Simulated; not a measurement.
# TaSb4Au: one candidate of a structure search, part 3 of 4

The task: take a trial cell of TaSb4Au to zero force and stress.

DFT PBE, scalar-relativistic, plane waves, PAW. Earlier steps stand in the parts before.

## 4. Another rough relaxation

The end of the coarse run is made exact in the group found at a tolerance of 0.06 Å and reduced to its primitive cell.

Input file input.yaml:

```yaml
crystal:
  lattice:
    - [5.2659781496, 0.0, 0.0]
    - [-2.6329890748, 4.5604708533, 0.0]
    - [0.0, 0.0, 10.536705795]
  atoms:
    - { symbol: Ta, position: [0.0, 0.0, 0.0] }
    - { symbol: Sb, position: [0.3333333333, 0.6666666667, 0.5] }
    - { symbol: Sb, position: [0.6666666667, 0.3333333333, 0.5] }
    - { symbol: Sb, position: [0.0, 0.0, 0.7543179288] }
    - { symbol: Sb, position: [0.0, 0.0, 0.2456820712] }
    - { symbol: Au, position: [0.0, 0.0, 0.5] }
basis:
  ecutwfc: 420
kpoints:
  mp_grid: { grid: [6, 6, 2] }
hamiltonian:
  xc: pbe
scf:
  occupations: { method: gaussian, width: 0.1 }
  lower_state_search: "off"
output:
  forces: true
  stress: true
  eigenvalues: true
relax:
  adjacent_minimum: "off"
  f_tol: 0.04
  max_steps: 70
  cell: { stress_tol: 0.4 }
```

Started as:

```console
$ dft run input.yaml --threads 1 --pin off --max-ram 2560MiB --backend cpu --events-out ev --progress --plain --runs-dir out
```

Standard output, cut to the lines that bear on the results:

```text
[...]
relax step   4: F+E_penalty+E_count = -49011.06400399 eV  Δ(F+E_penalty+E_count) = +2.048e-4 eV  max|allowed force component| = 1.907e-3 eV/Å  Δτ_max = 0.0000 Å  P = -0.003 GPa  Ω = 251.773 Å³  stress off target by 7.20e-2 GPa  SCF on the basis re-selected at this cell (its energy is not [...]
SCF converged after 4 iterations
Free energy (F): -49011.064004 eV
[...]
E sigma→0 (E₀):  -49011.035052 eV
[...]
    - { symbol: Sb, position: [0.3333333333333333, 0.6666666666666669, 0.5000000000000001] }
    - { symbol: Sb, position: [0.6666666666666667, 0.33333333333333337, 0.5000000000000001] }
    - { symbol: Sb, position: [4.534111282940535e-35, 6.833201540718676e-35, 0.753085765625623] }
    - { symbol: Sb, position: [-1.98912628283005e-35, -8.651478345545105e-35, 0.24691423437437712] }
    - { symbol: Au, position: [-5.999597005824335e-35, 3.137993840587547e-35, 0.5000000000000001] }
```

It took 43 s on 1 thread of Arm Neoverse V2, shared host; peak memory 0.56 GiB.

(Part 3 of 4 ends here.)
